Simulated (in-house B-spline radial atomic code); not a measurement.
# Am⁵⁵⁺: excited configurations in jj coupling

Aim: the energies of several excited configurations of Am⁵⁵⁺ above a reference configuration, each from its own self-consistent run.

Method: Dirac-Hartree-Fock, average of configuration, Fermi nucleus, basis-set limit. Code: in-house B-spline radial atomic code version 1.

**1. The atom as given**

- element: americium (Z = 95)
- charge: +55
- electrons: 40
- configuration: 1s2 2s2 2p6 3s2 3p6 3d10 4s2 4p6 4d-4
- Hamiltonian: Dirac-Coulomb
- nucleus: Fermi, rms radius 5.905 fm

In configurations, a minus sign after the shell means j = l − 1/2 and a plus sign j = l + 1/2; the count of electrons follows.

The run's settings:

```ini
Z = 95
electrons = 40.0
configuration = 1s2 2s2 2p6 3s2 3p6 3d10 4s2 4p6 4d-4
hamiltonian = dirac
method = hf
spin_polarised = False
nucleus = fermi
rms_radius = 5.9048
mass_number = 243
atomic_mass = 243.061379889
speed_of_light = 137.035999084
```

The reference is known from an earlier run: -28190.095891 hartree in all. Up to eight levels, counted from the top:

```csv
orbital,occupation,energy (eV),<r> (bohr)
3p1/2,2,-8707.47,0.1299
3p3/2,4,-7618.93,0.1477
3d3/2,4,-7043.37,0.1271
3d5/2,6,-6816.98,0.1326
4s1/2,2,-4191.08,0.2812
4p1/2,2,-4027.49,0.2764
4p3/2,4,-3649.79,0.3032
4d3/2,4,-3405.67,0.2902
```

**2. Run with 1s2 2s2 2p6 3s2 3p6 3d10 4s2 4p6 4d+3 8s1**

Changes to the settings of step 1:

```diff
@@ -2,3 +2,3 @@
 electrons = 40.0
-configuration = 1s2 2s2 2p6 3s2 3p6 3d10 4s2 4p6 4d-4
+configuration = 1s2 2s2 2p6 3s2 3p6 3d10 4s2 4p6 4d+3 8s1
 hamiltonian = dirac
```

From the run's result record (rounded, not every field):

```text
{
  "status": "converged",
  "iterations": 8,
  "energy [hartree]": {"total": -28087.0317685, "kinetic": 35492.8006032, "nuclear": -68499.3393686, "coulomb": 5287.23930256, "exact_exchange": -367.732305608},
  "breit [hartree]": {"gaunt": 45.59304, "retardation": -4.693025, "frequency_dependence": -1.184839},
  "qed [hartree]": {"self_energy": 39.03885, "uehling": -10.22424, "wichmann_kroll": 0.5644388},
  "total_with_corrections [hartree]": -28017.9000218,
  "orbitals [hartree, bohr; first row names the columns]": [
    ["name", "occ", "eps", "<r>"],
    ["1s1/2", 2.0, -4740.198, 0.013016],
    ["2s1/2", 2.0, -994.71196, 0.053729],
    ["2p1/2", 2.0, -963.31377, 0.043354],
    ["2p3/2", 4.0, -797.9131, 0.053933],
    ["3s1/2", 2.0, -336.82305, 0.13838],
    ["3p1/2", 2.0, -322.86382, 0.1297],
    ["3p3/2", 4.0, -282.90674, 0.14756],
    ["3d3/2", 4.0, -261.44039, 0.12713],
    ["3d5/2", 6.0, -253.67171, 0.13232],
    ["4s1/2", 2.0, -156.14991, 0.28016],
    ["4p1/2", 2.0, -149.23592, 0.27543],
    ["4p3/2", 4.0, -136.5231, 0.3016],
    ["4d5/2", 3.0, -124.62053, 0.29565],
    ["8s1/2", 1.0, -29.906606, 1.4061]
  ],
  "sum_r [bohr^k]": {"-1": 721.2396, "1": 7.475427, "2": 3.673023},
  "energy_minus_base [hartree]": 103.064122,
  "energy_minus_base_with_corrections [hartree]": 102.859023
}
```

It took 0.6 s on 1 thread, shared host.

energy_minus_base is the energy less that of the reference run.

**3. Configuration 1s2 2s2 2p6 3s2 3p6 3d-4 3d+5 4s2 4p6 4d+4 6g+1**

Changes to the settings of step 2:

```diff
@@ -2,3 +2,3 @@
 electrons = 40.0
-configuration = 1s2 2s2 2p6 3s2 3p6 3d10 4s2 4p6 4d+3 8s1
+configuration = 1s2 2s2 2p6 3s2 3p6 3d-4 3d+5 4s2 4p6 4d+4 6g+1
 hamiltonian = dirac
```

Results of the run:

```text
{
  "status": "converged",
  "iterations": 8,
  "energy [hartree]": {"total": -27973.8318724, "kinetic": 35382.0076456, "nuclear": -68217.9285904, "coulomb": 5222.2353515, "exact_exchange": -360.146279104},
  "breit [hartree]": {"gaunt": 45.34227, "retardation": -4.663915, "frequency_dependence": -1.183747},
  "qed [hartree]": {"self_energy": 39.03277, "uehling": -10.22399, "wichmann_kroll": 0.56444},
  "total_with_corrections [hartree]": -27904.9264973,
  "orbitals [hartree, bohr; first row names the columns]": [
    ["name", "occ", "eps", "<r>"],
    ["1s1/2", 2.0, -4743.1791, 0.013016],
    ["2s1/2", 2.0, -997.554, 0.053712],
    ["2p1/2", 2.0, -966.27511, 0.043344],
    ["2p3/2", 4.0, -800.67935, 0.053899],
    ["3s1/2", 2.0, -338.30836, 0.13805],
    ["3p1/2", 2.0, -324.60283, 0.12932],
    ["3p3/2", 4.0, -284.14173, 0.14712],
    ["3d3/2", 4.0, -263.31198, 0.12658],
    ["3d5/2", 5.0, -255.47568, 0.13139],
    ["4s1/2", 2.0, -156.34776, 0.27916],
    ["4p1/2", 2.0, -149.42026, 0.27427],
    ["4p3/2", 4.0, -136.70753, 0.30034],
    ["4d5/2", 4.0, -124.69732, 0.2946],
    ["6g9/2", 1.0, -44.837829, 0.75352]
  ],
  "sum_r [bohr^k]": {"-1": 718.2774, "1": 6.9624, "2": 2.179245},
  "energy_minus_base [hartree]": 216.264018,
  "energy_minus_base_with_corrections [hartree]": 215.832548
}
```

Run time: 0.4 s. Hardware: 1 thread, shared host.

**4. Run with 1s2 2s2 2p6 3s2 3p6 3d10 4s2 4p-1 4p+4 4d+4 8s1**

Changes to the settings of step 3:

```diff
@@ -2,3 +2,3 @@
 electrons = 40.0
-configuration = 1s2 2s2 2p6 3s2 3p6 3d-4 3d+5 4s2 4p6 4d+4 6g+1
+configuration = 1s2 2s2 2p6 3s2 3p6 3d10 4s2 4p-1 4p+4 4d+4 8s1
 hamiltonian = dirac
```

Results of the run:

```text
{
  "status": "converged",
  "iterations": 8,
  "energy [hartree]": {"total": -28062.5170878, "kinetic": 35424.3953925, "nuclear": -68398.5863838, "coulomb": 5277.63978525, "exact_exchange": -365.965881658},
  "breit [hartree]": {"gaunt": 45.38441, "retardation": -4.678477, "frequency_dependence": -1.19277},
  "qed [hartree]": {"self_energy": 39.01081, "uehling": -10.21449, "wichmann_kroll": 0.5637895},
  "total_with_corrections [hartree]": -27993.6062258,
  "orbitals [hartree, bohr; first row names the columns]": [
    ["name", "occ", "eps", "<r>"],
    ["1s1/2", 2.0, -4740.9803, 0.013015],
    ["2s1/2", 2.0, -994.99586, 0.053723],
    ["2p1/2", 2.0, -963.53566, 0.043355],
    ["2p3/2", 4.0, -798.23232, 0.053927],
    ["3s1/2", 2.0, -336.98978, 0.13837],
    ["3p1/2", 2.0, -322.8999, 0.12984],
    ["3p3/2", 4.0, -283.09687, 0.14755],
    ["3d3/2", 4.0, -261.56561, 0.12712],
    ["3d5/2", 6.0, -253.8968, 0.13229],
    ["4s1/2", 2.0, -156.05869, 0.28016],
    ["4p1/2", 1.0, -149.44226, 0.27516],
    ["4p3/2", 4.0, -136.68911, 0.30145],
    ["4d5/2", 4.0, -124.71326, 0.2955],
    ["8s1/2", 1.0, -29.910957, 1.4059]
  ],
  "sum_r [bohr^k]": {"-1": 720.179, "1": 7.493917, "2": 3.685215},
  "energy_minus_base [hartree]": 127.578803,
  "energy_minus_base_with_corrections [hartree]": 127.152819
}
```

Wall time 0.66 s (1 thread, shared host).

**5. Configuration 1s2 2s2 2p6 3s2 3p6 3d10 4s2 4p-1 4p+4 4d-4 7f+1**

Changes to the settings of step 4:

```diff
@@ -2,3 +2,3 @@
 electrons = 40.0
-configuration = 1s2 2s2 2p6 3s2 3p6 3d10 4s2 4p-1 4p+4 4d+4 8s1
+configuration = 1s2 2s2 2p6 3s2 3p6 3d10 4s2 4p-1 4p+4 4d-4 7f+1
 hamiltonian = dirac
```

Results of the run:

```text
{
  "status": "converged",
  "iterations": 8,
  "energy [hartree]": {"total": -28076.1328282, "kinetic": 35455.3534439, "nuclear": -68464.0011988, "coulomb": 5300.31386645, "exact_exchange": -367.798939786},
  "breit [hartree]": {"gaunt": 45.5336, "retardation": -4.676323, "frequency_dependence": -1.18465},
  "qed [hartree]": {"self_energy": 38.96891, "uehling": -10.20945, "wichmann_kroll": 0.5635289},
  "total_with_corrections [hartree]": -28007.0995584,
  "orbitals [hartree, bohr; first row names the columns]": [
    ["name", "occ", "eps", "<r>"],
    ["1s1/2", 2.0, -4740.2223, 0.013015],
    ["2s1/2", 2.0, -994.31753, 0.053727],
    ["2p1/2", 2.0, -963.13083, 0.04337],
    ["2p3/2", 4.0, -797.36852, 0.053928],
    ["3s1/2", 2.0, -336.4675, 0.1384],
    ["3p1/2", 2.0, -322.46973, 0.1299],
    ["3p3/2", 4.0, -282.53699, 0.14753],
    ["3d3/2", 4.0, -261.43226, 0.1269],
    ["3d5/2", 6.0, -253.13341, 0.1324],
    ["4s1/2", 2.0, -155.69529, 0.28034],
    ["4p1/2", 1.0, -150.06419, 0.27523],
    ["4p3/2", 4.0, -135.89952, 0.30196],
    ["4d3/2", 4.0, -126.79993, 0.28886],
    ["7f7/2", 1.0, -33.997914, 1.1281]
  ],
  "sum_r [bohr^k]": {"-1": 720.8674, "1": 7.191911, "2": 2.906121},
  "energy_minus_base [hartree]": 113.963063,
  "energy_minus_base_with_corrections [hartree]": 113.659486
}
```

Wall time 0.36 s (1 thread, shared host).

**6. Configuration 1s2 2s2 2p6 3s2 3p6 3d10 4s2 4p-2 4p+3 4d-3 4d+1 5p-1**

Changes to the settings of step 5:

```diff
@@ -2,3 +2,3 @@
 electrons = 40.0
-configuration = 1s2 2s2 2p6 3s2 3p6 3d10 4s2 4p-1 4p+4 4d-4 7f+1
+configuration = 1s2 2s2 2p6 3s2 3p6 3d10 4s2 4p-2 4p+3 4d-3 4d+1 5p-1
 hamiltonian = dirac
```

Results of the run:

```text
{
  "status": "converged",
  "iterations": 8,
  "energy [hartree]": {"total": -28137.9715305, "kinetic": 35568.0102864, "nuclear": -68693.2451157, "coulomb": 5353.83211979, "exact_exchange": -366.56882105},
  "breit [hartree]": {"gaunt": 45.73883, "retardation": -4.692494, "frequency_dependence": -1.158419},
  "qed [hartree]": {"self_energy": 38.99022, "uehling": -10.22292, "wichmann_kroll": 0.564406},
  "total_with_corrections [hartree]": -28068.714506,
  "orbitals [hartree, bohr; first row names the columns]": [
    ["name", "occ", "eps", "<r>"],
    ["1s1/2", 2.0, -4738.1091, 0.013016],
    ["2s1/2", 2.0, -992.65822, 0.053735],
    ["2p1/2", 2.0, -961.50876, 0.043363],
    ["2p3/2", 4.0, -795.7153, 0.053943],
    ["3s1/2", 2.0, -335.02898, 0.13848],
    ["3p1/2", 2.0, -321.18819, 0.12977],
    ["3p3/2", 4.0, -281.06966, 0.1478],
    ["3d3/2", 4.0, -259.9317, 0.12717],
    ["3d5/2", 6.0, -251.72995, 0.13246],
    ["4s1/2", 2.0, -154.56058, 0.28057],
    ["4p1/2", 2.0, -148.55981, 0.2757],
    ["4p3/2", 3.0, -134.93655, 0.30222],
    ["4d3/2", 3.0, -125.86727, 0.28916],
    ["4d5/2", 1.0, -123.03995, 0.29646],
    ["5p1/2", 1.0, -84.783225, 0.48228]
  ],
  "sum_r [bohr^k]": {"-1": 723.2807, "1": 6.532574, "2": 1.719888},
  "energy_minus_base [hartree]": 52.1243604,
  "energy_minus_base_with_corrections [hartree]": 52.0445388
}
```

Wall time 0.32 s (1 thread, shared host).

**7. Configuration 1s2 2s2 2p6 3s2 3p6 3d10 4s2 4p6 4d-1 4d+3**

Changes to the settings of step 6:

```diff
@@ -2,3 +2,3 @@
 electrons = 40.0
-configuration = 1s2 2s2 2p6 3s2 3p6 3d10 4s2 4p-2 4p+3 4d-3 4d+1 5p-1
+configuration = 1s2 2s2 2p6 3s2 3p6 3d10 4s2 4p6 4d-1 4d+3
 hamiltonian = dirac
```

Results of the run:

```text
{
  "status": "converged",
  "iterations": 8,
  "energy [hartree]": {"total": -28182.2445263, "kinetic": 35588.3025618, "nuclear": -68791.935559, "coulomb": 5391.53043658, "exact_exchange": -370.141965671},
  "breit [hartree]": {"gaunt": 45.71167, "retardation": -4.710862, "frequency_dependence": -1.183425},
  "qed [hartree]": {"self_energy": 39.0128, "uehling": -10.21786, "wichmann_kroll": 0.5641026},
  "total_with_corrections [hartree]": -28113.0305667,
  "orbitals [hartree, bohr; first row names the columns]": [
    ["name", "occ", "eps", "<r>"],
    ["1s1/2", 2.0, -4737.021, 0.013016],
    ["2s1/2", 2.0, -991.59345, 0.053736],
    ["2p1/2", 2.0, -960.21768, 0.043362],
    ["2p3/2", 4.0, -794.77893, 0.053942],
    ["3s1/2", 2.0, -334.10576, 0.1385],
    ["3p1/2", 2.0, -320.13124, 0.12982],
    ["3p3/2", 4.0, -280.23022, 0.14772],
    ["3d3/2", 4.0, -258.75471, 0.12727],
    ["3d5/2", 6.0, -250.91159, 0.13249],
    ["4s1/2", 2.0, -154.12616, 0.28107],
    ["4p1/2", 2.0, -147.38055, 0.27638],
    ["4p3/2", 4.0, -134.56117, 0.30283],
    ["4d3/2", 1.0, -125.16452, 0.28987],
    ["4d5/2", 3.0, -122.59009, 0.29719]
  ],
  "sum_r [bohr^k]": {"-1": 724.3195, "1": 6.37524, "2": 1.57642},
  "energy_minus_base [hartree]": 7.85136459,
  "energy_minus_base_with_corrections [hartree]": 7.72847818
}
```

Run time: 0.28 s. Hardware: 1 thread, shared host.

**8. Run with 1s2 2s2 2p6 3s2 3p6 3d10 4s2 4p6 4d-3 4d+1**

Changes to the settings of step 7:

```diff
@@ -2,3 +2,3 @@
 electrons = 40.0
-configuration = 1s2 2s2 2p6 3s2 3p6 3d10 4s2 4p6 4d-1 4d+3
+configuration = 1s2 2s2 2p6 3s2 3p6 3d10 4s2 4p6 4d-3 4d+1
 hamiltonian = dirac
```

Results of the run:

```text
{
  "status": "converged",
  "iterations": 8,
  "energy [hartree]": {"total": -28187.4293408, "kinetic": 35604.1706484, "nuclear": -68818.4879595, "coulomb": 5398.42894748, "exact_exchange": -371.540977163},
  "breit [hartree]": {"gaunt": 45.79657, "retardation": -4.711095, "frequency_dependence": -1.179318},
  "qed [hartree]": {"self_energy": 39.00029, "uehling": -10.21755, "wichmann_kroll": 0.564087},
  "total_with_corrections [hartree]": -28118.1388279,
  "orbitals [hartree, bohr; first row names the columns]": [
    ["name", "occ", "eps", "<r>"],
    ["1s1/2", 2.0, -4736.7376, 0.013016],
    ["2s1/2", 2.0, -991.37259, 0.053738],
    ["2p1/2", 2.0, -960.12591, 0.04337],
    ["2p3/2", 4.0, -794.4639, 0.053943],
    ["3s1/2", 2.0, -333.96964, 0.13851],
    ["3p1/2", 2.0, -320.04014, 0.12985],
    ["3p3/2", 4.0, -280.071, 0.14771],
    ["3d3/2", 4.0, -258.81119, 0.12725],
    ["3d5/2", 6.0, -250.65058, 0.13254],
    ["4s1/2", 2.0, -154.05523, 0.28113],
    ["4p1/2", 2.0, -147.79893, 0.2764],
    ["4p3/2", 4.0, -134.27224, 0.30305],
    ["4d3/2", 3.0, -125.15954, 0.28996],
    ["4d5/2", 1.0, -122.48595, 0.29734]
  ],
  "sum_r [bohr^k]": {"-1": 724.599, "1": 6.36231, "2": 1.567975},
  "energy_minus_base [hartree]": 2.66655008,
  "energy_minus_base_with_corrections [hartree]": 2.62021694
}
```

It took 0.27 s on 1 thread, shared host.

**9. Energies above the reference**

| net move | configuration | energy above the reference (eV) | with Breit, QED, recoil (eV) | largest <r> (bohr) |
| --- | --- | --- | --- | --- |
| 4d3/2 → 4d5/2 | 1s2 2s2 2p6 3s2 3p6 3d10 4s2 4p6 4d-3 4d+1 | 72.561 | 71.300 | 0.303 |
| 3×4d3/2 → 3×4d5/2 | 1s2 2s2 2p6 3s2 3p6 3d10 4s2 4p6 4d-1 4d+3 | 213.65 | 210.30 | 0.303 |
| 4d3/2, 4p3/2 → 4d5/2, 5p1/2 | 1s2 2s2 2p6 3s2 3p6 3d10 4s2 4p-2 4p+3 4d-3 4d+1 5p-1 | 1418.38 | 1416.20 | 0.482 |
| 4×4d3/2 → 3×4d5/2, 8s | 1s2 2s2 2p6 3s2 3p6 3d10 4s2 4p6 4d+3 8s1 | 2804.52 | 2798.94 | 1.41 |
| 4p1/2 → 7f7/2 | 1s2 2s2 2p6 3s2 3p6 3d10 4s2 4p-1 4p+4 4d-4 7f+1 | 3101.09 | 3092.83 | 1.13 |
| 4×4d3/2, 4p1/2 → 4×4d5/2, 8s | 1s2 2s2 2p6 3s2 3p6 3d10 4s2 4p-1 4p+4 4d+4 8s1 | 3471.60 | 3460.00 | 1.41 |
| 3d5/2, 4×4d3/2 → 4×4d5/2, 6g9/2 | 1s2 2s2 2p6 3s2 3p6 3d-4 3d+5 4s2 4p6 4d+4 6g+1 | 5884.84 | 5873.10 | 0.754 |

**Reading.** The energies run from 72.561 eV (4d3/2 → 4d5/2) to 5884.84 eV (3d5/2, 4×4d3/2 → 4×4d5/2, 6g9/2). Koopmans' estimate of the ionisation threshold is 3405.67 eV; 1 configuration exceeds it by over 2 % and could autoionise. Two partly filled shells share a symmetry and can mix in the average, which may lower the energy, for: 3d5/2, 4×4d3/2 → 4×4d5/2, 6g9/2. These are averages over configurations, without correlation, not spectroscopic levels.
